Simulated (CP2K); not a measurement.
# Si2PH6Cl (SMILES [SiH3][SiH](P)Cl), step by step, part 2 of 2

CP2K 2026.2. The steps go on from the part before.

### Step 3. A short trajectory at PM3 (LANGEVIN dynamics) (run 2)

Contents of molecule.pdb:

```
HETATM    1 Si   MOL A   1       9.244  11.545  10.456  1.00  0.00          SI
HETATM    2 Si   MOL A   1      10.289   9.596   9.481  1.00  0.00          SI
HETATM    3 P    MOL A   1      12.314   9.071  10.309  1.00  0.00           P
HETATM    4 Cl   MOL A   1       8.940   7.992   9.607  1.00  0.00          CL
HETATM    5 H    MOL A   1       8.996  11.360  11.911  1.00  0.00           H
HETATM    6 H    MOL A   1      10.148  12.711  10.269  1.00  0.00           H
HETATM    7 H    MOL A   1       7.950  11.833   9.783  1.00  0.00           H
HETATM    8 H    MOL A   1      10.470   9.892   8.032  1.00  0.00           H
HETATM    9 H    MOL A   1      12.109   8.988  11.624  1.00  0.00           H
HETATM   10 H    MOL A   1      12.903  10.270  10.269  1.00  0.00           H
END
```

Contents of calc.inp:

```
&GLOBAL
   PROJECT_NAME calc
   RUN_TYPE MD
   PRINT_LEVEL LOW
   SEED 205
&END GLOBAL

&FORCE_EVAL
   METHOD QUICKSTEP
   &DFT
      CHARGE 0
      MULTIPLICITY 1
      ! Quickstep
      &QS
         METHOD PM3
         EPS_DEFAULT 1.0E-10
         &SE
            &COULOMB
               CUTOFF [angstrom] 50
               RC_RANGE [angstrom] 0
            &END COULOMB
            &EXCHANGE
               CUTOFF [angstrom] 50
               RC_RANGE [angstrom] 0
            &END EXCHANGE
         &END SE
      &END QS
      &POISSON
         PERIODIC NONE
         POISSON_SOLVER ANALYTIC
      &END POISSON
      &SCF
         SCF_GUESS ATOMIC
         EPS_SCF 1.0E-06
         MAX_SCF 100
         ADDED_MOS 2
         &DIAGONALIZATION
            ALGORITHM STANDARD
         &END DIAGONALIZATION
         &MIXING
            METHOD DIRECT_P_MIXING
            ALPHA 0.4
         &END MIXING
      &END SCF
      &PRINT
         &MOMENTS
            PERIODIC F
            REFERENCE COM
            MAX_MOMENT 1
         &END MOMENTS
         &MULLIKEN OFF
         &END MULLIKEN
         &HIRSHFELD OFF
         &END HIRSHFELD
      &END PRINT
   &END DFT
   ! structure
   &SUBSYS
      &CELL
         ABC [angstrom] 21 20.7 19.9
         PERIODIC NONE
      &END CELL
      &TOPOLOGY
         COORD_FILE_NAME molecule.pdb
         COORD_FILE_FORMAT PDB
         CONN_FILE_FORMAT OFF
         &CENTER_COORDINATES
         &END CENTER_COORDINATES
      &END TOPOLOGY
   &END SUBSYS
&END FORCE_EVAL

&MOTION
   &MD
      ENSEMBLE LANGEVIN
      STEPS 50
      TIMESTEP 0.25
      TEMPERATURE 300
      &LANGEVIN
         GAMMA 0.01
      &END LANGEVIN
   &END MD
   &PRINT
      &TRAJECTORY
         &EACH
            MD 1
         &END EACH
      &END TRAJECTORY
      &FORCES ON
         &EACH
            MD 1
         &END EACH
      &END FORCES
      &RESTART OFF
      &END RESTART
      &RESTART_HISTORY OFF
      &END RESTART_HISTORY
   &END PRINT
&END MOTION
```

Launch:

```
$ OMP_NUM_THREADS=1 cp2k.psmp calc.inp > calc.out
```

The program printed:

```text
CP2K| version string:                                       CP2K version 2026.2
 CP2K| Input file name                                                  calc.inp

 GLOBAL| Basis set file name                                           BASIS_SET
 GLOBAL| Potential file name                                           POTENTIAL
 GLOBAL| Coordinate file name                                       molecule.pdb
 GLOBAL| Method name                                                        CP2K
 GLOBAL| Project name                                                       calc
 GLOBAL| Run type                                                             MD
 GLOBAL| FFT library                                                       FFTW3
 GLOBAL| Diagonalization library                                       ScaLAPACK
 GLOBAL| Global print level                                                  LOW
 GLOBAL| Total number of message passing processes                             1
 GLOBAL| Number of threads for this process                                    1
 GLOBAL| CPU model name                                                  UNKNOWN

                                   2008 - 2015

 SEMIEMPIRICAL|                             Coulomb Integral cutoff/taper values
 SEMIEMPIRICAL| Cutoff [a.u.]                                             94.486
 SEMIEMPIRICAL| Taper  [a.u.]                                             94.486
 SEMIEMPIRICAL| Range  [a.u.]                                              0.000

 SEMIEMPIRICAL|                            Exchange Integral cutoff/taper values
 SEMIEMPIRICAL| Cutoff [a.u.]                                             94.486
 SEMIEMPIRICAL| Taper  [a.u.]                                             94.486
 SEMIEMPIRICAL| Range  [a.u.]                                              0.000

 TOTAL NUMBERS AND MAXIMUM NUMBERS

  Total number of            - Atomic kinds:                                   4
                             - Atoms:                                         10
                             - Shell sets:                                    14
                             - Shells:                                        14
                             - Primitive Cartesian functions:                 84
                             - Cartesian basis functions:                     22
                             - Spherical basis functions:                     22

  Maximum angular momentum of the orbital basis functions:                     1

 SCF PARAMETERS         Density guess:                                    ATOMIC
                        --------------------------------------------------------
                        max_scf:                                             100
                        max_scf_history:                                       0
                        max_diis:                                              4
                        --------------------------------------------------------
                        eps_scf:                                        1.00E-06
                        eps_scf_history:                                0.00E+00
                        eps_diis:                                       1.00E-01
                        eps_eigval:                                     1.00E-05
                        --------------------------------------------------------
                        level_shift [a.u.]:                             0.000000
                        added MOs                                         2    0
                        --------------------------------------------------------
                        Mixing method:                           DIRECT_P_MIXING
                        --------------------------------------------------------
                        No outer SCF

 LD| Parameters for Langevin dynamics
 LD| Gamma [1/fs]                                                      1.000E-02
 LD| Noisy Gamma [1/fs]                                                0.000E+00
 LD| Shadow Gamma [1/fs]                                               0.000E+00
 LD| Variance [a.u.]                                                   4.750E-06

 MD_PAR| Molecular dynamics protocol (MD input parameters)
 MD_PAR| Ensemble type                                                  LANGEVIN
 MD_PAR| Number of time steps                                                 50
 MD_PAR| Time step [fs]                                                 0.250000
 MD_PAR| Temperature [K]                                              300.000000
 MD_PAR| Temperature tolerance [K]                                      0.000000
 MD_PAR| Print MD information every                                    1 step(s)
 MD_PAR| File type   Print frequency [steps]                          File names
 MD_PAR| Coordinates          1                                   calc-pos-1.xyz
 MD_PAR| Velocities           1                                   calc-vel-1.xyz
 MD_PAR| Energies             1                                      calc-1.ener
 MD_PAR| Dump                20                                   calc-1.restart

 ROT| Rotational analysis information
 ROT| Principal axes and moments of inertia [a.u.]
 ROT|                           1                   2                   3
[... 34 lines left out ...]
  Step     Update method      Time    Convergence         Total energy    Change
[... 66 lines left out ...]
  Step     Update method      Time    Convergence         Total energy    Change
[... 59 lines left out ...]
  Step     Update method      Time    Convergence         Total energy    Change
[... 59 lines left out ...]
  Step     Update method      Time    Convergence         Total energy    Change
[... 59 lines left out ...]
  Step     Update method      Time    Convergence         Total energy    Change
[... 59 lines left out ...]
  Step     Update method      Time    Convergence         Total energy    Change
[... 59 lines left out ...]
  Step     Update method      Time    Convergence         Total energy    Change
[... 59 lines left out ...]
  Step     Update method      Time    Convergence         Total energy    Change
[... 59 lines left out ...]
  Step     Update method      Time    Convergence         Total energy    Change
[... 59 lines left out ...]
  Step     Update method      Time    Convergence         Total energy    Change
[... 59 lines left out ...]
  Step     Update method      Time    Convergence         Total energy    Change
[... 59 lines left out ...]
  Step     Update method      Time    Convergence         Total energy    Change
[... 59 lines left out ...]
  Step     Update method      Time    Convergence         Total energy    Change
[... 59 lines left out ...]
  Step     Update method      Time    Convergence         Total energy    Change
[... 59 lines left out ...]
  Step     Update method      Time    Convergence         Total energy    Change
[... 59 lines left out ...]
  Step     Update method      Time    Convergence         Total energy    Change
[... 59 lines left out ...]
  Step     Update method      Time    Convergence         Total energy    Change
[... 59 lines left out ...]
  Step     Update method      Time    Convergence         Total energy    Change
[... 59 lines left out ...]
  Step     Update method      Time    Convergence         Total energy    Change
[... 59 lines left out ...]
  Step     Update method      Time    Convergence         Total energy    Change
[... 59 lines left out ...]
  Step     Update method      Time    Convergence         Total energy    Change
[... 59 lines left out ...]
  Step     Update method      Time    Convergence         Total energy    Change
[... 61 lines left out ...]
  Step     Update method      Time    Convergence         Total energy    Change
[... 59 lines left out ...]
  Step     Update method      Time    Convergence         Total energy    Change
[... 59 lines left out ...]
  Step     Update method      Time    Convergence         Total energy    Change
[... 59 lines left out ...]
  Step     Update method      Time    Convergence         Total energy    Change
[... 59 lines left out ...]
  Step     Update method      Time    Convergence         Total energy    Change
[... 59 lines left out ...]
  Step     Update method      Time    Convergence         Total energy    Change
[... 59 lines left out ...]
  Step     Update method      Time    Convergence         Total energy    Change
[... 59 lines left out ...]
  Step     Update method      Time    Convergence         Total energy    Change
[... 58 lines left out ...]
  Step     Update method      Time    Convergence         Total energy    Change
[... 59 lines left out ...]
  Step     Update method      Time    Convergence         Total energy    Change
[... 59 lines left out ...]
  Step     Update method      Time    Convergence         Total energy    Change
[... 59 lines left out ...]
  Step     Update method      Time    Convergence         Total energy    Change
[... 59 lines left out ...]
  Step     Update method      Time    Convergence         Total energy    Change
[... 57 lines left out ...]
  Step     Update method      Time    Convergence         Total energy    Change
[... 58 lines left out ...]
  Step     Update method      Time    Convergence         Total energy    Change
[... 57 lines left out ...]
  Step     Update method      Time    Convergence         Total energy    Change
[... 57 lines left out ...]
  Step     Update method      Time    Convergence         Total energy    Change
[... 57 lines left out ...]
  Step     Update method      Time    Convergence         Total energy    Change
[... 58 lines left out ...]
  Step     Update method      Time    Convergence         Total energy    Change
[... 58 lines left out ...]
  Step     Update method      Time    Convergence         Total energy    Change
[... 58 lines left out ...]
  Step     Update method      Time    Convergence         Total energy    Change
[... 58 lines left out ...]
  Step     Update method      Time    Convergence         Total energy    Change
[... 59 lines left out ...]
  Step     Update method      Time    Convergence         Total energy    Change
[... 11 lines left out ...]
  *** SCF run converged in     9 steps ***

  Core-core repulsion energy [eV]:                           1176.09776187269995
  Core Hamiltonian energy [eV]:                              -966.16199420954149
  Two-electron integral energy [eV]:                        -1771.29448634389792
  Electronic energy [eV]:                                   -1851.80923738149045

  Total energy [eV]:                                         -675.71147550879050

  Atomic reference energy [eV]:                               674.66123443268452
  Heat of formation [kcal/mol]:                               -24.21913648944633

 SE_DIPOLE| Dipole type                                             non-periodic
 SE_DIPOLE| Moment [a.u.]          -0.44532374      -0.90732051      -0.18179611
 SE_DIPOLE| Moment [Debye]         -1.13189993      -2.30617849      -0.46207956
 SE_DIPOLE| Derivative [a.u.]       0.00001514       0.00013507      -0.00003158

 ENERGY| Total FORCE_EVAL ( QS ) energy [hartree]            -24.831940891752573

 MD| ***************************************************************************
 MD| Step number                                                              49
 MD| Time [fs]                                                         12.250000
 MD| Conserved quantity [hartree]                            -0.248264192946E+02
 MD| ---------------------------------------------------------------------------
 MD|                                          Instantaneous             Averages
 MD| CPU time per MD step [s]                      0.014668             0.014632
 MD| Energy drift per atom [K]           0.305833180069E+02   0.508842278275E+01
 MD| Potential energy [hartree]         -0.248319408918E+02  -0.248347680611E+02
 MD| Kinetic energy [hartree]            0.552159711664E-02   0.753813412421E-02
 MD| Temperature [K]                             145.298365           198.362637
 MD| ***************************************************************************
 MD| Estimated peak process memory after this step [MiB]                     141

 --------------------------
 MD STEP:           50 / 50
 --------------------------

 Extrapolation method: ASPC

 Number of electrons:                                                         26
 Number of occupied orbitals:                                                 13
 Number of molecular orbitals:                                                15

 Number of orbital functions:                                                 22
 Number of independent orbital functions:                                     22

 SCF WAVEFUNCTION OPTIMIZATION

  Step     Update method      Time    Convergence         Total energy    Change
  ------------------------------------------------------------------------------
     1 P_Mix/Diag. 0.40E+00    0.0     0.00047019       -24.8318462145 -2.48E+01
     2 P_Mix/Diag. 0.40E+00    0.0     0.00034562       -24.8318463468 -1.32E-07
     3 DIIS/Diag.  0.14E-04    0.0     0.00040598       -24.8318464478 -1.01E-07
     4 DIIS/Diag.  0.91E-05    0.0     0.00003574       -24.8318466797 -2.32E-07
     5 DIIS/Diag.  0.14E-04    0.0     0.00002213       -24.8318466757  3.95E-09
     6 DIIS/Diag.  0.11E-04    0.0     0.00009667       -24.8318466783 -2.63E-09
     7 DIIS/Diag.  0.46E-06    0.0     0.00000338       -24.8318466831 -4.73E-09
     8 DIIS/Diag.  0.27E-06    0.0     0.00000231       -24.8318466831 -7.03E-12
     9 DIIS/Diag.  0.10E-06    0.0     0.00000050       -24.8318466831 -2.15E-12

  *** SCF run converged in     9 steps ***

  Core-core repulsion energy [eV]:                           1176.36020170008078
  Core Hamiltonian energy [eV]:                              -966.16039322891663
  Two-electron integral energy [eV]:                        -1771.81744086321714
  Electronic energy [eV]:                                   -1852.06911366052509

  Total energy [eV]:                                         -675.70891196044431

  Atomic reference energy [eV]:                               674.66123443268452
  Heat of formation [kcal/mol]:                               -24.16001965550653

 SE_DIPOLE| Dipole type                                             non-periodic
 SE_DIPOLE| Moment [a.u.]          -0.44926313      -0.90393402      -0.18005265
 SE_DIPOLE| Moment [Debye]         -1.14191286      -2.29757088      -0.45764813
 SE_DIPOLE| Derivative [a.u.]       0.00000570       0.00017051      -0.00002573

 ENERGY| Total FORCE_EVAL ( QS ) energy [hartree]            -24.831846683080236

 MD| ***************************************************************************
 MD| Step number                                                              50
 MD| Time [fs]                                                         12.500000
 MD| Conserved quantity [hartree]                            -0.248265170969E+02
 MD| ---------------------------------------------------------------------------
 MD|                                          Instantaneous             Averages
 MD| CPU time per MD step [s]                      0.014833             0.014636
 MD| Energy drift per atom [K]           0.274949719049E+02   0.553655376520E+01
 MD| Potential energy [hartree]         -0.248318466831E+02  -0.248347096335E+02
 MD| Kinetic energy [hartree]            0.532958622610E-02   0.749396316625E-02
 MD| Temperature [K]                             140.245685           197.200298
 MD| ***************************************************************************
 MD| Estimated peak process memory after this step [MiB]                     141

 MEMORY| Estimated peak process memory [MiB]                                 141

 -------------------------------------------------------------------------------
 -                                                                             -
 -                                T I M I N G                                  -
 -                                                                             -
 -------------------------------------------------------------------------------
 SUBROUTINE                       CALLS  ASD         SELF TIME        TOTAL TIME
                                MAXIMUM       AVERAGE  MAXIMUM  AVERAGE  MAXIMUM
 CP2K                                 1  1.0    0.002    0.002    0.742    0.742
 qs_mol_dyn_low                       1  2.0    0.004    0.004    0.735    0.735
 qs_forces                           51  4.0    0.003    0.003    0.640    0.640
 velocity_verlet                     50  3.0    0.006    0.006    0.623    0.623
 qs_energies                         51  5.0    0.002    0.002    0.574    0.574
 scf_env_do_scf                      51  6.0    0.001    0.001    0.489    0.489
 scf_env_do_scf_inner_loop          456  7.0    0.014    0.014    0.488    0.488
 qs_scf_new_mos                     456  8.0    0.003    0.003    0.330    0.330
 calculate_dm_sparse                506  9.0    0.002    0.002    0.230    0.230
 cp_dbcsr_plus_fm_fm_t              506 10.0    0.003    0.003    0.228    0.228
 dbcsr_multiply_generic             506 11.0    0.011    0.011    0.172    0.172
 rebuild_ks_matrix                  507  8.7    0.001    0.001    0.134    0.134
 build_se_fock_matrix               507  9.7    0.003    0.003    0.134    0.134
 qs_ks_update_qs_env                456  8.0    0.001    0.001    0.115    0.115
 build_fock_matrix_coulomb          507 10.7    0.034    0.034    0.098    0.098
 -------------------------------------------------------------------------------

 -------------------------------------------------------------------------------
```

Wall time 0.95 s (1 thread of Arm Neoverse V2, shared host).

Step by step:

| step | potential energy change (eV) | largest force (eV/Å) | temperature (K) |
| --- | --- | --- | --- |
| 0 | 0.0000 | 0.0151 | 300 |
| 3 | 0.0063 | 0.3123 | 297 |
| 6 | 0.0238 | 0.6139 | 259 |
| 9 | 0.0489 | 0.8637 | 238 |
| 12 | 0.0769 | 1.0459 | 194 |
| 15 | 0.1025 | 1.1530 | 180 |
| 18 | 0.1195 | 1.1683 | 179 |
| 21 | 0.1294 | 1.1427 | 191 |
| 24 | 0.1323 | 1.0645 | 176 |
| 27 | 0.1295 | 0.9183 | 186 |
| 30 | 0.1258 | 0.7275 | 197 |
| 33 | 0.1238 | 0.5130 | 205 |
| 36 | 0.1265 | 0.4537 | 198 |
| 39 | 0.1366 | 0.6062 | 175 |
| 42 | 0.1523 | 0.8720 | 161 |
| 45 | 0.1692 | 1.0954 | 162 |
| 48 | 0.1830 | 1.2631 | 146 |
| 50 | 0.1889 | 1.3381 | 140 |

### Step 4. What came out

The summary covers parts 1 to 2.

```
                                      quantity           value
           run 1, PM3: total energy at the end    -24.83879 Eh
                     run 1, PM3: dipole moment          2.57 D
                 run 1, PM3: heat of formation  -28.5 kcal/mol
run 2, PM3: potential energy of the last frame    -24.83185 Eh
```

In words: The optimisation (run 1, PM3) took 23 steps. The run spans only 12 fs, so it is not equilibrated: the temperature averages 178 K over its second half, against 300 K at the start, as kinetic energy flows into the vibrations of a start near a minimum.
